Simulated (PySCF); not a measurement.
# CH3···I-···H3P+: magnetic exchange, part 2 of 2

PySCF 2.14.0. Atoms count from 0. The steps go on from the part before.

### 5 Magnetic exchange: B3LYP/def2-SVP, other SCF options

What the job is given:

```
{"job": {"kind": "bs", "xc": "B3LYP", "grid": 1, "basis": "def2-SVP", "rks": true, "scf": {"level_shift": 0.1, "damp": 0.3, "max_cycle": 56}}, "charge": 0, "high_spin_multiplicity": 3, "spin_sites": [[[0, 1, 2, 3], 1], [[4, 5, 6, 7], 1]]}
C     -0.000100    -0.115000    -2.905400
H      0.651900    -0.960200    -2.905600
H      0.405900     0.872100    -2.905600
H     -1.058100    -0.257000    -2.905600
P     -0.000100    -0.115000     2.949300
H     -0.729600     0.230000     4.077600
H     -0.611700     0.230000     1.752900
H      1.341800     0.230000     3.017400
I     -0.000100    -0.115000    -0.174900
```

Level: B3LYP/def2-SVP high-spin, broken-symmetry and restricted single points, gas phase.

Standard output:

```text
high-spin state, multiplicity 3
damping 0.30 in the first 6 cycles
final grid: 34456 points
cycle   1  E = -678.6698865938  dE = -2.936e+01  |g| = 2.128e+00  |ddm| = 6.108e+00
cycle   2  E = -680.2226762716  dE = -1.553e+00  |g| = 5.961e-01  |ddm| = 4.495e+00
cycle   3  E = -680.3860123114  dE = -1.633e-01  |g| = 4.528e-01  |ddm| = 2.096e+00
cycle   4  E = -680.4779150958  dE = -9.190e-02  |g| = 3.298e-01  |ddm| = 1.430e+00
cycle   5  E = -680.5317638470  dE = -5.385e-02  |g| = 2.011e-01  |ddm| = 9.700e-01
cycle   6  E = -680.5034645629  dE =  2.830e-02  |g| = 2.823e-01  |ddm| = 8.513e-01
cycle   7  E = -680.4694312446  dE =  3.403e-02  |g| = 3.500e-01  |ddm| = 1.139e+00
cycle   8  E = -680.5508114993  dE = -8.138e-02  |g| = 1.011e-01  |ddm| = 4.444e-01
cycle   9  E = -680.5624179445  dE = -1.161e-02  |g| = 1.672e-02  |ddm| = 2.048e-01
cycle  10  E = -680.5634129207  dE = -9.950e-04  |g| = 9.310e-03  |ddm| = 7.171e-02
cycle  11  E = -680.5637552299  dE = -3.423e-04  |g| = 8.450e-03  |ddm| = 4.748e-02
cycle  12  E = -680.5639730038  dE = -2.178e-04  |g| = 4.297e-03  |ddm| = 4.122e-02
cycle  13  E = -680.5641030147  dE = -1.300e-04  |g| = 2.887e-03  |ddm| = 3.799e-02
cycle  14  E = -680.5641760559  dE = -7.304e-05  |g| = 2.783e-03  |ddm| = 2.305e-02
cycle  15  E = -680.5642458307  dE = -6.977e-05  |g| = 2.670e-03  |ddm| = 2.325e-02
cycle  16  E = -680.5643161717  dE = -7.034e-05  |g| = 2.001e-03  |ddm| = 2.510e-02
cycle  17  E = -680.5643663968  dE = -5.023e-05  |g| = 1.613e-03  |ddm| = 2.012e-02
cycle  18  E = -680.5644242193  dE = -5.782e-05  |g| = 2.006e-03  |ddm| = 2.795e-02
cycle  19  E = -680.5644714703  dE = -4.725e-05  |g| = 1.976e-03  |ddm| = 2.589e-02
cycle  20  E = -680.5645087071  dE = -3.724e-05  |g| = 1.801e-03  |ddm| = 2.382e-02
cycle  21  E = -680.5645368563  dE = -2.815e-05  |g| = 1.678e-03  |ddm| = 2.140e-02
cycle  22  E = -680.5645500174  dE = -1.316e-05  |g| = 7.876e-04  |ddm| = 1.001e-02
cycle  23  E = -680.5645639195  dE = -1.390e-05  |g| = 1.001e-03  |ddm| = 1.470e-02
cycle  24  E = -680.5645745420  dE = -1.062e-05  |g| = 9.561e-04  |ddm| = 1.236e-02
cycle  25  E = -680.5645848999  dE = -1.036e-05  |g| = 1.369e-03  |ddm| = 1.663e-02
cycle  26  E = -680.5645895485  dE = -4.649e-06  |g| = 4.621e-04  |ddm| = 5.770e-03
cycle  27  E = -680.5645939914  dE = -4.443e-06  |g| = 8.064e-04  |ddm| = 1.044e-02
cycle  28  E = -680.5645974166  dE = -3.425e-06  |g| = 1.006e-03  |ddm| = 1.093e-02
cycle  29  E = -680.5645996392  dE = -2.223e-06  |g| = 8.787e-04  |ddm| = 8.432e-03
cycle  30  E = -680.5646008980  dE = -1.259e-06  |g| = 5.359e-04  |ddm| = 5.038e-03
cycle  31  E = -680.5646014343  dE = -5.363e-07  |g| = 3.864e-04  |ddm| = 3.547e-03
cycle  32  E = -680.5646016960  dE = -2.617e-07  |g| = 2.700e-04  |ddm| = 2.380e-03
cycle  33  E = -680.5646018229  dE = -1.269e-07  |g| = 1.563e-04  |ddm| = 1.387e-03
cycle  34  E = -680.5646018812  dE = -5.828e-08  |g| = 1.366e-04  |ddm| = 1.268e-03
cycle  35  E = -680.5646019153  dE = -3.405e-08  |g| = 9.373e-05  |ddm| = 8.293e-04
cycle  36  E = -680.5646019317  dE = -1.648e-08  |g| = 7.608e-05  |ddm| = 6.657e-04
cycle  37  E = -680.5646019403  dE = -8.563e-09  |g| = 6.600e-05  |ddm| = 5.591e-04
level shift removed, Fock matrix diagonalised once more
converged SCF energy = -680.5646019403

broken-symmetry state, M_S = 0, start: spins of the second site flipped
damping 0.30 in the first 6 cycles
final grid: 34456 points
cycle   1  E = -680.5762671092  dE = -1.557e-02  |g| = 3.832e-02  |ddm| = 3.534e-01
cycle   2  E = -680.5870281763  dE = -1.076e-02  |g| = 3.843e-02  |ddm| = 2.276e-01
cycle   3  E = -680.5964386359  dE = -9.410e-03  |g| = 3.776e-02  |ddm| = 1.998e-01
cycle   4  E = -680.6042577888  dE = -7.819e-03  |g| = 3.470e-02  |ddm| = 1.737e-01
cycle   5  E = -680.6105413854  dE = -6.284e-03  |g| = 3.137e-02  |ddm| = 1.513e-01
cycle   6  E = -680.6185934433  dE = -8.052e-03  |g| = 2.625e-02  |ddm| = 2.247e-01
cycle   7  E = -680.6234973378  dE = -4.904e-03  |g| = 1.984e-02  |ddm| = 1.696e-01
cycle   8  E = -680.6275234791  dE = -4.026e-03  |g| = 1.439e-02  |ddm| = 1.864e-01
cycle   9  E = -680.6292983106  dE = -1.775e-03  |g| = 1.062e-02  |ddm| = 1.180e-01
cycle  10  E = -680.6301287328  dE = -8.304e-04  |g| = 7.382e-03  |ddm| = 7.198e-02
cycle  11  E = -680.6307819041  dE = -6.532e-04  |g| = 7.663e-03  |ddm| = 8.754e-02
cycle  12  E = -680.6310445542  dE = -2.627e-04  |g| = 4.284e-03  |ddm| = 4.626e-02
cycle  13  E = -680.6311859914  dE = -1.414e-04  |g| = 3.078e-03  |ddm| = 3.785e-02
cycle  14  E = -680.6312594806  dE = -7.349e-05  |g| = 1.568e-03  |ddm| = 2.932e-02
cycle  15  E = -680.6312840627  dE = -2.458e-05  |g| = 1.030e-03  |ddm| = 1.592e-02
cycle  16  E = -680.6312990922  dE = -1.503e-05  |g| = 7.569e-04  |ddm| = 1.710e-02
cycle  17  E = -680.6313025985  dE = -3.506e-06  |g| = 3.978e-04  |ddm| = 7.901e-03
cycle  18  E = -680.6313034444  dE = -8.459e-07  |g| = 1.928e-04  |ddm| = 4.002e-03
cycle  19  E = -680.6313036201  dE = -1.757e-07  |g| = 9.487e-05  |ddm| = 1.904e-03
cycle  20  E = -680.6313036514  dE = -3.127e-08  |g| = 5.827e-05  |ddm| = 9.378e-04
cycle  21  E = -680.6313036580  dE = -6.634e-09  |g| = 2.166e-05  |ddm| = 2.547e-04
level shift removed, Fock matrix diagonalised once more
converged SCF energy = -680.6313036580

<S^2> high spin = 2.0081, broken symmetry = 0.0000
E(HS) - E(BS) = 14639.33 cm-1
J_noodleman = -14639.33 cm-1
J_unprojected = -7319.67 cm-1
J_yamaguchi = -7290.28 cm-1

restricted closed-shell singlet
damping 0.30 in the first 6 cycles
final grid: 34456 points
cycle   1  E = -680.2604976214  dE =  2.526e-01  |g| = 1.054e+00  |ddm| = 1.825e+00
cycle   2  E = -680.4186401201  dE = -1.581e-01  |g| = 7.660e-01  |ddm| = 1.920e+00
cycle   3  E = -680.5071166965  dE = -8.848e-02  |g| = 6.265e-01  |ddm| = 1.500e+00
cycle   4  E = -680.5640759140  dE = -5.696e-02  |g| = 4.461e-01  |ddm| = 1.127e+00
cycle   5  E = -680.5967264368  dE = -3.265e-02  |g| = 3.318e-01  |ddm| = 8.326e-01
cycle   6  E = -680.5514168501  dE =  4.531e-02  |g| = 4.822e-01  |ddm| = 8.933e-01
cycle   7  E = -680.3747415079  dE =  1.767e-01  |g| = 9.010e-01  |ddm| = 1.472e+00
cycle   8  E = -680.6086217984  dE = -2.339e-01  |g| = 2.289e-01  |ddm| = 6.722e-01
cycle   9  E = -680.6306999586  dE = -2.208e-02  |g| = 2.708e-02  |ddm| = 2.885e-01
cycle  10  E = -680.6312441668  dE = -5.442e-04  |g| = 9.005e-03  |ddm| = 6.738e-02
cycle  11  E = -680.6312866619  dE = -4.250e-05  |g| = 4.216e-03  |ddm| = 1.990e-02
cycle  12  E = -680.6312985128  dE = -1.185e-05  |g| = 1.340e-03  |ddm| = 1.071e-02
cycle  13  E = -680.6313017877  dE = -3.275e-06  |g| = 5.830e-04  |ddm| = 6.408e-03
cycle  14  E = -680.6313029522  dE = -1.164e-06  |g| = 4.361e-04  |ddm| = 4.042e-03
cycle  15  E = -680.6313034481  dE = -4.959e-07  |g| = 1.882e-04  |ddm| = 2.671e-03
cycle  16  E = -680.6313035974  dE = -1.494e-07  |g| = 9.850e-05  |ddm| = 1.526e-03
cycle  17  E = -680.6313036426  dE = -4.521e-08  |g| = 5.675e-05  |ddm| = 8.577e-04
cycle  18  E = -680.6313036556  dE = -1.302e-08  |g| = 3.866e-05  |ddm| = 4.667e-04
cycle  19  E = -680.6313036595  dE = -3.861e-09  |g| = 2.056e-05  |ddm| = 2.476e-04
level shift removed, Fock matrix diagonalised once more
converged SCF energy = -680.6313036595
```

It took 13 s on 1 thread of Intel Xeon 6975P-C (Granite Rapids), shared host.

The broken-symmetry state collapsed to a closed shell, so its J has no meaning.

In short:

| quantity | value |
| --- | --- |
| closed shell less high spin | -41.9 kcal/mol |

### 6 The levels compared

J for H = −2J S1·S2; the gap is low spin less high spin (projected; unprojected where the broken-symmetry state collapsed; or NEVPT2):

| step | level | geometry | J (cm⁻¹) | gap (kcal/mol) | time |
| --- | --- | --- | --- | --- | --- |
| 4 | B3LYP/def2-SVP | one | – | -41.9 | 6.8 s |
| 5 | B3LYP/def2-SVP, other SCF options | one | – | -41.9 | 13 s |

### 7 Summary of results

This closing draws on all 2 parts.

| quantity | value |
| --- | --- |
| exchange coupling | no level gives a usable value |

In words: Step 2 is set aside for J and the spin gap: the high-spin state holds 0.99 and 0.07 unpaired electrons on sites meant for 1 and 1. Step 3 is set aside for J and the spin gap: a closed-shell solution lies below the broken-symmetry one.
